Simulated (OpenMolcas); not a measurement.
# C8H18 (2,2-dimethylhexane): TPSSh/6-31G

What is the vertical singlet–triplet gap of C8H18 (2,2-dimethylhexane) at TPSSh/6-31G? 

The calculation is run with OpenMolcas 26.06.

### 1 The system as given

C8H18: 26 atoms, total charge 0, spin state singlet. As SMILES, `CCCCC(C)(C)C`. The coordinates come from a PBE0-D4/def2-TZVP relaxation.

Some bond lengths: C1–C2 1.518 Å, C2–C3 1.522 Å, C3–C4 1.530 Å, C4–C5 1.538 Å, C5–C6 1.526 Å, C5–C7 1.526 Å, C5–C8 1.527 Å, C1–H9 1.094 Å, C1–H10 1.092 Å, C1–H11 1.094 Å, C2–H12 1.094 Å, C2–H13 1.096 Å, C3–H14 1.095 Å, C3–H15 1.096 Å, C4–H16 1.097 Å, C4–H17 1.096 Å. Some angles: C1–C2–C3 112.8°, C2–C3–C4 114.3°, C3–C4–C5 117.0°, C4–C5–C6 108.0°, C4–C5–C7 111.6°, C4–C5–C8 110.2°, C6–C5–C7 108.9°, C6–C5–C8 108.7°, C7–C5–C8 109.3°, C1–C2–H12 109.6°.

### 2 A single-point energy at TPSSh/6-31G

Contents of job.inp:

```
&GATEWAY
 BasLib=$CurrDir
 Coord
 26
 bohr
 C     -0.44729817    -3.88111951    -5.22358095
 C     -1.49042699    -2.07737593    -3.25127380
 C     -0.32616673    -2.47648609    -0.65082168
 C     -1.28709246    -0.65233346     1.37704343
 C      0.36622892     1.66654947     1.95662243
 C     -1.07241958     3.34519319     3.80949889
 C      0.94089464     3.18248777    -0.42783399
 C      2.84403782     0.84357374     3.18475544
 H      1.59039351    -3.62676238    -5.46017466
 H     -1.33263486    -3.59255834    -7.06606393
 H     -0.76458319    -5.84889133    -4.67518243
 H     -1.18769287    -0.12623371    -3.86543479
 H     -3.54323648    -2.31453656    -3.10557591
 H     -0.71639517    -4.42347091    -0.06595144
 H      1.73590242    -2.35781129    -0.80540127
 H     -3.17398400     0.01266117     0.83299128
 H     -1.54617392    -1.67089584     3.16075592
 H     -2.84365987     4.01529007     2.98179885
 H     -1.53218994     2.31434758     5.54143289
 H      0.04818802     5.00002635     4.33635454
 H      2.04770723     4.86491094     0.03722760
 H      2.03277839     2.07869874    -1.78938167
 H     -0.79689751     3.80742020    -1.35512260
 H      2.49028109    -0.20276761     4.93199621
 H      3.95859829    -0.36641790     1.93696928
 H      4.00584144     2.48669061     3.65473033
 Basis=6-31G
 Group=NoSym

&SEWARD

&SCF
 KSDFT=HYB_MGGA_XC_TPSSH
 PrOrbitals=1 1
```

The basis set 6-31G is read from a file made from the Basis Set Exchange's data (not shown).

On the command line:

```console
$ export MOLCAS_MEM=1860
$ pymolcas job.inp > job.log
```

Output:

```text
--- Start Module: gateway ---

                                              &GATEWAY

                       available to each process: 1.9 GB of memory, 1 thread

 Basis Set     1 Label: C.6-31G
 Basis set is read from library:.
 basistype.tbl is not found

 Basis Set     2 Label: H.6-31G
 Basis set is read from library:.
 basistype.tbl is not found

++    Symmetry information:
      ---------------------

                    Character Table for C1

                             E
                    a        1  x, y, xy, Rz, z, xz, Ry, yz, Rx, I
--

++    Basis set information:
      ----------------------

      Basis set label: C.6-31G.........

      Electronic valence basis set:
      ------------------
      Associated Effective Charge   6.000000 au
      Associated Actual Charge      6.000000 au
      Nuclear Model: Point charge

      Shell  nPrim  nBasis  Cartesian Spherical Contaminant
         s      10       3        X
         p       4       2        X

      Basis set label: H.6-31G.........

      Electronic valence basis set:
      ------------------
      Associated Effective Charge   1.000000 au
      Associated Actual Charge      1.000000 au
      Nuclear Model: Point charge

      Shell  nPrim  nBasis  Cartesian Spherical Contaminant
         s       4       2        X
--

[... 94 lines left out ...]
      Nuclear repulsion energy =  412.54595995
[... 61 lines left out ...]
++ Convergence information
                                   [...]      iterations: Energy and convergence statistics
[... 14 lines left out ...]
       Convergence after  10 Iterations
[... 3 lines left out ...]
 *                                             SCF/KS-DFT Program, Final results                                             *
 *                                                       Final Results                                                       *
[... 74 lines left out ...]
      N-E      0.1437  0.1423  0.1418  0.1377  0.1368  0.1417  0.1412  0.1403  0.1409  0.1462  0.1424  0.1406

                H25     H26
      1s       0.8562  0.8581
      2px      0.0000  0.0000
      2pz      0.0000  0.0000
      2py      0.0000  0.0000
      Total    0.8562  0.8581

      N-E      0.1438  0.1419

      Total electronic charge=   66.000000

      Total            charge=   -0.000000
--

++    Molecular properties:
      ---------------------

      Charge (e):
                      =   -0.0000
      Dipole Moment (debye):
      Origin of the operator (angstrom)=   -0.0241   -0.0025    0.0395
                   X= -1.8810E-02               Y= -6.3630E-04               Z=  2.0519E-02           Total=  2.7843E-02
      Quadrupole Moment (debye*angstrom):
      Origin of the operator (angstrom)=   -0.0241   -0.0025    0.0395
                  XX= -5.4807E+01              XY=  2.8633E-01              XZ=  6.8079E-02              YY= -5.4904E+01
                  YZ= -3.1675E-01              ZZ= -5.5191E+01
      In traceless form (debye*angstrom)
                  XX=  2.4052E-01              XY=  4.2949E-01              XZ=  1.0212E-01              YY=  9.4580E-02
                  YZ= -4.7513E-01              ZZ= -3.3510E-01
--

--- Stop Module: scf /rc=_RC_ALL_IS_WELL_ ---
--- Module scf spent 25 seconds ---

.##################.
.# Happy landing! #.
.##################.

    Timing: Wall=29.97 User=26.46 System=3.42
```

It took 30 s on 1 thread of Arm Neoverse V2, shared host; peak memory 0.63 GiB.

### 3 The triplet, same level

Contents of job.inp:

```
>>> EXPORT MOLCAS_PRINT=2
&GATEWAY
BasLib=$CurrDir
Coord
26
bohr
C     -0.44729817    -3.88111951    -5.22358095
C     -1.49042699    -2.07737593    -3.25127380
C     -0.32616673    -2.47648609    -0.65082168
C     -1.28709246    -0.65233346     1.37704343
C      0.36622892     1.66654947     1.95662243
C     -1.07241958     3.34519319     3.80949889
C      0.94089464     3.18248777    -0.42783399
C      2.84403782     0.84357374     3.18475544
H      1.59039351    -3.62676238    -5.46017466
H     -1.33263486    -3.59255834    -7.06606393
H     -0.76458319    -5.84889133    -4.67518243
H     -1.18769287    -0.12623371    -3.86543479
H     -3.54323648    -2.31453656    -3.10557591
H     -0.71639517    -4.42347091    -0.06595144
H      1.73590242    -2.35781129    -0.80540127
H     -3.17398400     0.01266117     0.83299128
H     -1.54617392    -1.67089584     3.16075592
H     -2.84365987     4.01529007     2.98179885
H     -1.53218994     2.31434758     5.54143289
H      0.04818802     5.00002635     4.33635454
H      2.04770723     4.86491094     0.03722760
H      2.03277839     2.07869874    -1.78938167
H     -0.79689751     3.80742020    -1.35512260
H      2.49028109    -0.20276761     4.93199621
H      3.95859829    -0.36641790     1.93696928
H      4.00584144     2.48669061     3.65473033
Basis=6-31G
Group=NoSym
&SEWARD
&SCF
UHF
Spin=3
KSDFT=HYB_MGGA_XC_TPSSH
PrOrbitals=1 1
```

The basis set 6-31G is read from a file made from the Basis Set Exchange's data (not shown).

On the command line:

```console
$ export MOLCAS_MEM=1860
$ pymolcas job.inp > job.log
```

Output:

```text
--- Start Module: gateway ---

                                              &GATEWAY

                       available to each process: 1.9 GB of memory, 1 thread

 Basis Set     1 Label: C.6-31G
 Basis set is read from library:.
 basistype.tbl is not found

 Basis Set     2 Label: H.6-31G
 Basis set is read from library:.
 basistype.tbl is not found

++    Symmetry information:
      ---------------------

                    Character Table for C1

                             E
                    a        1  x, y, xy, Rz, z, xz, Ry, yz, Rx, I
--

++    Basis set information:
      ----------------------

      Basis set label: C.6-31G.........

      Electronic valence basis set:
      ------------------
      Associated Effective Charge   6.000000 au
      Associated Actual Charge      6.000000 au
      Nuclear Model: Point charge

      Shell  nPrim  nBasis  Cartesian Spherical Contaminant
         s      10       3        X
         p       4       2        X

      Basis set label: H.6-31G.........

      Electronic valence basis set:
      ------------------
      Associated Effective Charge   1.000000 au
      Associated Actual Charge      1.000000 au
      Nuclear Model: Point charge

      Shell  nPrim  nBasis  Cartesian Spherical Contaminant
         s       4       2        X
--

[... 91 lines left out ...]
      Nuclear repulsion energy =  412.54595995
[... 62 lines left out ...]
++ Convergence information
                               UHF [...]      iterations: Energy and convergence statistics
[... 34 lines left out ...]
       Convergence after  32 Iterations
[... 3 lines left out ...]
 *                                             SCF/KS-DFT Program, Final results                                             *
 *                                                       Final Results                                                       *
[... 141 lines left out ...]
      Title: Natural orbitals
[... 31 lines left out ...]
          Orbital           71        72        73        74        75        76        77        78        79        80
          Energy            0.8779    0.8277    1.3384    1.0200    0.3605    0.8989    0.8485    0.6277    0.5876    1.1642
          Occ. No.          0.0000    0.0000    0.0000    0.0000    0.0000    0.0000    0.0000    0.0000    0.0000    0.0000

          Orbital           81        82        83        84        85        86
          Energy            0.5431    0.9121    0.7974    0.5229    0.5103    1.4242
          Occ. No.          0.0000    0.0000    0.0000    0.0000    0.0000    0.0000

--

++    Molecular properties:
      ---------------------

      Charge (e):
                      =   -0.0000
      Dipole Moment (debye):
      Origin of the operator (angstrom)=   -0.0241   -0.0025    0.0395
                   X= -3.5758E-01               Y= -3.3432E-01               Z= -1.1479E+00           Total=  1.2479E+00
      Quadrupole Moment (debye*angstrom):
      Origin of the operator (angstrom)=   -0.0241   -0.0025    0.0395
                  XX= -5.7644E+01              XY=  1.0557E-01              XZ=  5.3624E-01              YY= -5.6596E+01
                  YZ=  2.3639E+00              ZZ= -5.8008E+01
      In traceless form (debye*angstrom)
                  XX= -3.4173E-01              XY=  1.5835E-01              XZ=  8.0436E-01              YY=  1.2297E+00
                  YZ=  3.5458E+00              ZZ= -8.8796E-01
--

--- Stop Module: scf /rc=_RC_ALL_IS_WELL_ ---
--- Module scf spent 2 minutes 6 seconds ---

.##################.
.# Happy landing! #.
.##################.

    Timing: Wall=130.77 User=121.71 System=8.89
```

It took 2.2 min on 1 thread of Arm Neoverse V2, shared host; peak memory 0.63 GiB.

### 4 Outcome

At TPSSh/6-31G:

| quantity | value |
| --- | --- |
| singlet: total energy | -315.65701 Eh |
| singlet: dipole moment | 0.03 D |
| singlet: HOMO energy | -7.62 eV |
| singlet: LUMO energy | 2.14 eV |
| singlet: HOMO–LUMO gap | 9.76 eV |
| triplet: total energy | -315.32008 Eh |
| triplet: dipole moment | 1.25 D |
| triplet: ⟨S²⟩ | 2.003 |
| vertical energy of the triplet above the singlet | 9.169 eV |

**Reading.** At this shape the triplet lies 9.17 eV (211 kcal/mol) above the singlet.
